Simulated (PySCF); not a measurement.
**C2H6BFN2: a tour of settings**

Aim: see how C2H6BFN2 (`C=C(F)B(N)N`) answers to the choice of functional, basis, grid and SCF options, and what happens with inputs that are wrong on purpose.

Programs: PySCF 2.14.0, with density-fitted response routines of our own. Each step states its level of theory. These are calculated values for one molecule, in the gas phase or a continuum, unless marked as measured. Atoms count from 0, in the outputs and in this text.

## 1. The starting structure

12 atoms, charge 0, multiplicity 1; geometry from: GFN2-xTB.

Bonds of the start (Å): C0–C1 1.33, C1–F2 1.37, C1–B3 1.58, B3–N4 1.40, B3–N5 1.40, C0–H6 1.07, C0–H7 1.08, N4–H8 1.00, N4–H9 1.00, N5–H10 1.00, N5–H11 1.00.

## 2. Indirect couplings: BHandHLYP/def2-TZVP

Job settings and geometry (Å):

```
{"job": {"kind": "j", "xc": "BHandHLYP", "basis": "def2-TZVP", "scf": {"aux": "def2-universal-jkfit"}, "grid": 3}, "charge": 0, "multiplicity": 1}
C      1.888531     0.680845    -0.389293
C      0.783472     0.024034    -0.711421
F      0.772408    -0.567326    -1.949330
B     -0.538977    -0.186697     0.123730
N     -0.669170     0.374768     1.401722
N     -1.566499    -0.945006    -0.448007
H      1.976291     1.172520     0.560851
H      2.730645     0.746878    -1.058392
H      0.044392     0.922978     1.842962
H     -1.491781     0.263278     1.966159
H     -2.445900    -1.135581    -0.002716
H     -1.482212    -1.351376    -1.362292
```

With the program's defaults for keys left out, this is: BHandHLYP/def2-TZVP indirect spin-spin coupling, non-relativistic, gas phase.

Run with:

```
OMP_NUM_THREADS=1 python probes_run.py task.json out
```

The driver reads the jobs from task.json and runs them one after another.

Log:

```text
final grid: 143200 points
cycle   1  E = -313.9856388570  dE =  8.280e-01  |g| = 6.116e-01  |ddm| = 2.536e+00
cycle   2  E = -314.0007755068  dE = -1.514e-02  |g| = 6.103e-01  |ddm| = 7.254e-01
cycle   3  E = -314.0615683773  dE = -6.079e-02  |g| = 6.297e-02  |ddm| = 3.607e-01
cycle   4  E = -314.0621930769  dE = -6.247e-04  |g| = 2.936e-02  |ddm| = 6.600e-02
cycle   5  E = -314.0623684320  dE = -1.754e-04  |g| = 7.072e-03  |ddm| = 2.089e-02
cycle   6  E = -314.0623770761  dE = -8.644e-06  |g| = 1.856e-03  |ddm| = 4.544e-03
cycle   7  E = -314.0623778837  dE = -8.076e-07  |g| = 3.812e-04  |ddm| = 2.073e-03
cycle   8  E = -314.0623779199  dE = -3.628e-08  |g| = 1.899e-04  |ddm| = 4.420e-04
cycle   9  E = -314.0623779297  dE = -9.794e-09  |g| = 6.547e-05  |ddm| = 1.707e-04
cycle  10  E = -314.0623779309  dE = -1.133e-09  |g| = 1.160e-05  |ddm| = 6.230e-05
cycle  11  E = -314.0623779309  dE = -3.661e-11  |g| = 3.687e-06  |ddm| = 1.236e-05
converged SCF energy = -314.0623779309

Indirect spin-spin couplings (Hz)
  i      j    bonds     total        FC       PSO       DSO        SD
  0 C    1 C    1     91.642   100.793    -9.352     0.202         -
  0 C    2 F    2     35.492    41.181   -19.773    -0.240    14.324
  0 C    3 B    2      7.205     6.795     0.278    -0.018     0.150
  0 C    4 N    3     -0.198     0.109    -0.042     0.001    -0.266
  0 C    5 N    3     -1.374    -0.923    -0.217     0.032    -0.266
  0 C    6 H    1    168.202   166.883     0.641     0.678         -
  0 C    7 H    1    171.167   170.013     0.484     0.670         -
  0 C    8 H    4     -0.491    -0.371    -0.337     0.217         -
  0 C    9 H    4     -0.788    -0.715     0.333    -0.406         -
  0 C   10 H    4      0.653     0.662     0.405    -0.414         -
  1 C    2 F    1   -323.510  -322.806    -2.504     0.835     0.964
  1 C    3 B    1    103.799   103.687    -0.859     0.391     0.581
  1 C    4 N    2     -6.323    -6.469    -0.018    -0.016     0.180
  1 C    5 N    2     -2.469    -2.523    -0.072    -0.014     0.140
  1 C    6 H    2      9.893    11.739    -1.517    -0.329         -
  1 C    7 H    2    -12.053   -10.173    -1.463    -0.416         -
  1 C    8 H    3      2.672     2.696    -0.155     0.132         -
  1 C    9 H    3     10.876    10.989     0.313    -0.426         -
  1 C   10 H    3      6.938     7.039     0.355    -0.456         -
  1 C   11 H    3      3.041     3.028    -0.076     0.089         -
  2 F    3 B    2     42.523    42.212    -0.075     0.047     0.339
  2 F    4 N    3     -3.126    -3.368    -0.096     0.115     0.222
  2 F    5 N    3      1.261     0.606     0.441    -0.024     0.238
  2 F    6 H    3     47.305    51.587    -3.033    -2.299     1.050
  2 F    7 H    3     22.155    27.227    -4.267    -0.174    -0.631
  2 F    8 H    4     -0.846     0.161    -0.058    -1.236     0.287
  2 F    9 H    4      5.150     5.874     0.721    -1.498     0.052
  2 F   10 H    4      0.310     0.462     1.482    -1.673     0.038
  2 F   11 H    4     -0.497    -0.354    -1.763     1.483     0.137
  3 B    4 N    1    -42.208   -43.982     2.014    -0.111    -0.130
  3 B    5 N    1    -41.765   -43.622     2.129    -0.113    -0.160
  3 B    6 H    3      2.908     2.941    -0.083     0.074    -0.024
  3 B    7 H    3      6.531     6.605     0.385    -0.497     0.037
  3 B    8 H    2      1.233     2.224    -0.173    -0.745    -0.073
  3 B    9 H    2      0.250     1.270    -0.158    -0.772    -0.090
  3 B   10 H    2      0.854     1.896    -0.148    -0.805    -0.089
  3 B   11 H    2      0.319     1.357    -0.270    -0.686    -0.082
  4 N    5 N    2      1.735     1.635    -0.106    -0.004     0.210
  4 N    6 H    4     -0.180    -0.169     0.037    -0.080     0.032
  4 N    7 H    4      0.177     0.189    -0.131     0.128    -0.008
  4 N    8 H    1    -87.586   -84.031    -3.062    -0.289    -0.204
  4 N    9 H    1    -86.353   -82.722    -3.144    -0.284    -0.203
  4 N   10 H    3     -1.325    -1.525     0.097     0.034     0.069
  4 N   11 H    3     -4.442    -4.534    -0.147     0.242    -0.004
  5 N    7 H    4     -0.660    -0.650    -0.139     0.133    -0.004
  5 N    8 H    3     -4.404    -4.507    -0.138     0.245    -0.003
  5 N    9 H    3     -1.428    -1.635     0.112     0.025     0.069
  5 N   10 H    1    -85.950   -82.315    -3.137    -0.288    -0.209
  5 N   11 H    1    -88.358   -85.074    -2.808    -0.303    -0.172
  6 H    7 H    2     -5.167    -4.797     3.068    -3.437         -
  6 H    8 H    5      0.530     0.003    -2.338     2.864         -
  6 H   10 H    5      0.174     0.426     1.011    -1.262         -
  7 H    8 H    5     -0.160     0.085     0.638    -0.883         -
  7 H    9 H    5     -0.229     0.114     1.325    -1.668         -
  7 H   10 H    5      0.780     1.083     1.223    -1.526         -
  8 H    9 H    2     -7.178    -7.585     5.787    -5.379         -
  8 H   10 H    4     -0.487     0.046     1.744    -2.277         -
  8 H   11 H    4      2.739     3.260     1.893    -2.415         -
  9 H   10 H    4      0.316     0.113    -0.908     1.110         -
  9 H   11 H    4     -0.434     0.092     1.731    -2.258         -
 10 H   11 H    2     -7.003    -7.345     5.645    -5.304         -
```

Run time: 39 s. Hardware: 1 thread of Intel Xeon Platinum 8488C, shared host; peak memory 0.78 GiB.

The basis is not made for couplings: without tight functions at the nuclei these values are rough.

A choice of the couplings up to four bonds, sorted by the number of bonds, with means over like pairs; isotopes 11B, 13C, 19F, 1H, 15N:

| pair | bonds | J (Hz) | Fermi contact (Hz) | dihedral (°) |
| --- | --- | --- | --- | --- |
| C1–F2 | 1 | -323.5 | -322.8 | – |
| C0–H7 | 1 | 171.2 | 170.0 | – |
| C0–H6 | 1 | 168.2 | 166.9 | – |
| C1–B3 | 1 | 103.8 | 103.7 | – |
| C0–C1 | 1 | 91.6 | 100.8 | – |
| N4–H8 | 1 | -87.1 | -83.5 | – |
| B3–N4 | 1 | -42.0 | -43.8 | – |
| F2–B3 | 2 | 42.5 | 42.2 | – |
| C0–F2 | 2 | 35.5 | 41.2 | – |
| C1–H7 | 2 | -12.1 | -10.2 | – |
| C1–H6 | 2 | 9.9 | 11.7 | – |
| C0–B3 | 2 | 7.2 | 6.8 | – |
| H8–H9 | 2 | -7.1 | -7.5 | – |
| H6–H7 | 2 | -5.2 | -4.8 | – |
| C1–N4 | 2 | -4.4 | -4.5 | – |
| N4–N5 | 2 | 1.7 | 1.6 | – |
| F2–H6 | 3 | 47.3 | 51.6 | 180 |
| F2–H7 | 3 | 22.2 | 27.2 | 0 |
| B3–H7 | 3 | 6.5 | 6.6 | 180 |
| C1–H8 | 3 | 5.9 | 5.9 | – |
| B3–H6 | 3 | 2.9 | 2.9 | 0 |
| N4–H10 | 3 | -2.9 | -3.1 | – |
| F2–H8 | 4 | 1.0 | 1.5 | – |

Means hide unlike values in this fixed geometry: C1–H8 from 2.7 to 10.9 Hz; F2–H8 from -0.8 to 5.2 Hz. They hold only if the pairs exchange fast.

The spin-dipole term was solved for some atoms only; pairs without it lack that part.

Quadrupole couplings from the field gradients of the same density:

| atom | isotope | eQq/h (MHz) | η |
| --- | --- | --- | --- |
| N4 | 14N | -3.895 | 0.50 |
| N5 | 14N | -3.597 | 0.53 |
| B3 | 11B | 3.272 | 0.02 |

## 3. NMR shieldings: PBE0/def2-SVPD

Job settings and geometry (Å):

```
{"job": {"kind": "nmr", "xc": "PBE0", "basis": "def2-SVPD", "pop": true, "scf": {"diis": false, "max_cycle": 70}}, "charge": 0, "multiplicity": 1}
C      1.699678     0.612760    -0.350364
C      0.705125     0.021631    -0.640279
F      0.695167    -0.510593    -1.754397
B     -0.485079    -0.168027     0.111357
N     -0.602253     0.337291     1.261550
N     -1.409849    -0.850505    -0.403206
H      1.778662     1.055268     0.504766
H      2.457580     0.672190    -0.952553
H      0.039953     0.830680     1.658666
H     -1.342603     0.236950     1.769543
H     -2.201310    -1.022023    -0.002444
H     -1.333991    -1.216238    -1.226063
```

Method: GIAO PBE0/def2-SVPD NMR shielding, non-relativistic, gas phase.

Log:

```text
final grid: 99448 points
cycle   1  E = -313.2261261054  dE =  2.188e+00  |g| = 7.386e-01  |ddm| = 1.236e+01
cycle   2  E = -313.2184441700  dE =  7.682e-03  |g| = 7.721e-01  |ddm| = 3.353e+00
cycle   3  E = -313.2093774493  dE =  9.067e-03  |g| = 8.268e-01  |ddm| = 2.643e+00
cycle   4  E = -313.1615105788  dE =  4.787e-02  |g| = 9.358e-01  |ddm| = 2.601e+00
cycle   5  E = -313.1177478726  dE =  4.376e-02  |g| = 1.079e+00  |ddm| = 2.897e+00
cycle   6  E = -312.9788566800  dE =  1.389e-01  |g| = 1.305e+00  |ddm| = 3.560e+00
cycle   7  E = -312.8252996792  dE =  1.536e-01  |g| = 1.608e+00  |ddm| = 4.628e+00
cycle   8  E = -312.3036135182  dE =  5.217e-01  |g| = 2.146e+00  |ddm| = 6.985e+00
cycle   9  E = -311.5323624682  dE =  7.713e-01  |g| = 2.844e+00  |ddm| = 9.488e+00
cycle  10  E = -300.3947589894  dE =  1.114e+01  |g| = 5.841e+00  |ddm| = 1.992e+02
[... 50 cycles left out ...]
cycle  61  E = -146.4350711978  dE =  8.168e+00  |g| = 1.403e+01  |ddm| = 5.984e+02
cycle  62  E = -154.6033068847  dE = -8.168e+00  |g| = 1.453e+01  |ddm| = 5.984e+02
cycle  63  E = -146.4350711979  dE =  8.168e+00  |g| = 1.403e+01  |ddm| = 5.984e+02
cycle  64  E = -154.6033068847  dE = -8.168e+00  |g| = 1.453e+01  |ddm| = 5.984e+02
cycle  65  E = -146.4350711979  dE =  8.168e+00  |g| = 1.403e+01  |ddm| = 5.984e+02
cycle  66  E = -154.6033068847  dE = -8.168e+00  |g| = 1.453e+01  |ddm| = 5.984e+02
cycle  67  E = -146.4350711979  dE =  8.168e+00  |g| = 1.403e+01  |ddm| = 5.984e+02
cycle  68  E = -154.6033068847  dE = -8.168e+00  |g| = 1.453e+01  |ddm| = 5.984e+02
cycle  69  E = -146.4350711978  dE =  8.168e+00  |g| = 1.403e+01  |ddm| = 5.984e+02
cycle  70  E = -154.6033068847  dE = -8.168e+00  |g| = 1.453e+01  |ddm| = 5.984e+02
SCF not converged, last energy = -154.6033068847
```

Run time: 53 s. Hardware: 1 thread of Intel Xeon Platinum 8488C, shared host; peak memory 0.61 GiB.

Diagnosis: The SCF swings between two densities 8.17 Eh apart: plain iteration without DIIS overshoots. Besides, the coordinates were scaled in this input. The remedy is to turn DIIS on, and undo the other change. Numbers printed on the way are no properties of the molecule.

## 4. Shielding tensors: HF/pcSseg-1

Job settings and geometry (Å):

```
{"job": {"kind": "nmr", "xc": "HF", "basis": "pcSseg-1", "pop": false, "scf": {"guess": "vsap"}}, "charge": 0, "multiplicity": 1}
C      1.888531     0.680845    -0.389293
C      0.783472     0.024034    -0.711421
F      0.772408    -0.567326    -1.949330
B     -0.538977    -0.186697     0.123730
N     -0.669170     0.374768     1.401722
N     -1.566499    -0.945006    -0.448007
H      1.976291     1.172520     0.560851
H      2.730645     0.746878    -1.058392
H      0.044392     0.922978     1.842962
H     -1.491781     0.263278     1.966159
H     -2.445900    -1.135581    -0.002716
H     -1.482212    -1.351376    -1.362292
```

Method: GIAO HF/pcSseg-1 NMR shielding, non-relativistic, gas phase.

Log:

```text
final grid: 99448 points
cycle   1  E = -311.7614566655  dE = -1.143e+00  |g| = 1.474e+00  |ddm| = 3.216e+00
cycle   2  E = -312.1177522995  dE = -3.563e-01  |g| = 8.790e-01  |ddm| = 2.140e+00
cycle   3  E = -312.2771482915  dE = -1.594e-01  |g| = 8.161e-02  |ddm| = 5.332e-01
cycle   4  E = -312.2793763676  dE = -2.228e-03  |g| = 3.000e-02  |ddm| = 1.081e-01
cycle   5  E = -312.2797672348  dE = -3.909e-04  |g| = 1.056e-02  |ddm| = 4.473e-02
cycle   6  E = -312.2798194959  dE = -5.226e-05  |g| = 3.750e-03  |ddm| = 1.696e-02
cycle   7  E = -312.2798283796  dE = -8.884e-06  |g| = 1.289e-03  |ddm| = 6.992e-03
cycle   8  E = -312.2798297982  dE = -1.419e-06  |g| = 4.372e-04  |ddm| = 3.267e-03
cycle   9  E = -312.2798298946  dE = -9.649e-08  |g| = 1.351e-04  |ddm| = 8.913e-04
cycle  10  E = -312.2798299031  dE = -8.421e-09  |g| = 3.760e-05  |ddm| = 2.112e-04
cycle  11  E = -312.2798299039  dE = -7.890e-10  |g| = 8.673e-06  |ddm| = 7.470e-05
converged SCF energy = -312.2798299039

GIAO shielding tensors (ppm)
atom      isotropic    diamagn.    paramagn.     s11        s22        s33       span
  0 C       80.751     256.061    -175.310    -48.595    120.770    170.078    218.673
  1 C       15.167     254.010    -238.843   -114.954     72.872     87.584    202.538
  2 F      345.361     477.208    -131.847    245.762    354.969    435.353    189.591
  3 B       87.996     190.697    -102.701     55.578     90.141    118.268     62.690
  4 N      222.903     318.484     -95.582    180.339    226.034    262.334     81.995
  5 N      216.771     318.308    -101.537    167.809    228.307    254.199     86.390
  6 H       27.160      32.808      -5.648     24.917     25.500     31.061      6.144
  7 H       26.427      29.565      -3.138     23.296     24.682     31.302      8.006
  8 H       29.728      32.703      -2.976     22.565     27.626     38.992     16.427
  9 H       29.919      31.218      -1.299     22.955     27.179     39.622     16.668
 10 H       29.871      31.074      -1.203     23.172     27.035     39.406     16.234
 11 H       29.139      31.429      -2.290     21.660     27.556     38.200     16.540
```

It took 4.2 s on 1 thread of Intel Xeon Platinum 8488C, shared host; peak memory 0.6 GiB.

The references, computed at this level on geometries of the same kind, shield at (ppm): 1H TMS 32.15, 13C TMS 193.4, 19F CFCl3 241.4, 15N NH3 267.6, 11B BF3·OEt2 114.5. Their shielding less the atom's gives the shift. The references are single molecules in the gas phase, so shifts against H2O, NH3, PH3, H3PO4 or CFCl3 are not on the usual liquid scales and can be off by tens of ppm. Atoms listed in one row are averaged.

| atoms | environment | σ (ppm) | δ (ppm) |
| --- | --- | --- | --- |
| C1 | fully substituted alkene carbon bonded to F | 15.2 | 178.2 |
| C0 | terminal =CH2 carbon | 80.8 | 112.6 |
| H7 | hydrogen on a terminal =CH2 carbon | 26.43 | 5.72 |
| H6 | hydrogen on a terminal =CH2 carbon | 27.16 | 4.99 |
| H8, H9, H10, H11 | hydrogen on a nitrogen bonded to B | 29.66 | 2.49 |
| F2 | vinylic fluorine | 345.4 | -103.9 |
| B3 | boron bonded to C, 2 N | 88.0 | 26.5 |
| N4, N5 | nitrogen bonded to B, 2 H | 219.8 | 47.7 |

## 5. Shielding tensors: B97-D/6-31++G**

The job, as its differences from that of step 4:

```diff
@@ -1,2 +1,2 @@
-{"job": {"kind": "nmr", "xc": "HF", "basis": "pcSseg-1", "pop": false, "scf": {"guess": "vsap"}}, "charge": 0, "multiplicity": 1}
+{"job": {"kind": "nmr", "xc": "B97-D", "basis": "6-31++G**", "pop": true}, "charge": 0, "multiplicity": 1}
 C      1.888531     0.680845    -0.389293
```

Method: GIAO B97-D/6-31++G** NMR shielding, non-relativistic, gas phase.

Log:

```text
coarse grid: 10192 points
cycle   1  E = -313.8260367485  dE =  6.264e-01  |g| = 7.653e-01  |ddm| = 3.493e+00
cycle   2  E = -313.6075912219  dE =  2.184e-01  |g| = 1.268e+00  |ddm| = 2.395e+00
cycle   3  E = -313.9516711483  dE = -3.441e-01  |g| = 1.366e-01  |ddm| = 1.751e+00
cycle   4  E = -313.9558691376  dE = -4.198e-03  |g| = 4.417e-02  |ddm| = 2.080e-01
cycle   5  E = -313.9561829449  dE = -3.138e-04  |g| = 2.617e-02  |ddm| = 6.058e-02
cycle   6  E = -313.9563410403  dE = -1.581e-04  |g| = 5.880e-03  |ddm| = 3.892e-02
cycle   7  E = -313.9563482810  dE = -7.241e-06  |g| = 3.098e-03  |ddm| = 9.698e-03
final grid: 99448 points
cycle   8  E = -313.9041369972  dE = -2.540e-05  |g| = 1.386e-02  |ddm| = 8.722e-02
cycle   9  E = -313.9039146498  dE =  2.223e-04  |g| = 3.350e-02  |ddm| = 4.934e-02
cycle  10  E = -313.9041769054  dE = -2.623e-04  |g| = 2.740e-03  |ddm| = 3.656e-02
cycle  11  E = -313.9041788244  dE = -1.919e-06  |g| = 3.879e-04  |ddm| = 2.775e-03
cycle  12  E = -313.9041788546  dE = -3.017e-08  |g| = 1.323e-04  |ddm| = 8.713e-04
cycle  13  E = -313.9041788591  dE = -4.505e-09  |g| = 2.716e-05  |ddm| = 2.756e-04
cycle  14  E = -313.9041788592  dE = -1.229e-10  |g| = 1.539e-05  |ddm| = 4.073e-05
converged SCF energy = -313.9041788592

GIAO shielding tensors (ppm)
atom      isotropic    diamagn.    paramagn.     s11        s22        s33       span
  0 C      101.277     262.331    -161.054      6.187    125.980    171.664    165.477
  1 C       29.555     245.816    -216.261    -55.686     62.105     82.245    137.931
  2 F      289.574     472.207    -182.633    180.381    290.570    397.770    217.389
  3 B       92.347     181.534     -89.187     64.062     94.623    118.356     54.293
  4 N      222.862     332.100    -109.238    182.406    229.393    256.786     74.380
  5 N      216.809     337.580    -120.772    170.165    233.233    247.027     76.862
  6 H       27.280      33.985      -6.705     25.004     25.828     31.007      6.003
  7 H       26.724      30.444      -3.721     23.951     25.896     30.324      6.373
  8 H       29.660      35.331      -5.671     23.475     27.964     37.540     14.065
  9 H       29.954      32.671      -2.716     24.208     27.691     37.964     13.756
 10 H       29.835      32.686      -2.851     24.497     27.513     37.493     12.996
 11 H       28.976      33.444      -4.468     22.759     27.722     36.449     13.689
```

Run time: 19 s. Hardware: 1 thread of Intel Xeon Platinum 8488C, shared host; peak memory 0.67 GiB.

This run: σ C1 29.6, C0 101.3, F2 289.6, B3 92.3, H7 26.72, H6 27.28 ppm.

(Continued in part 2 of 2.)
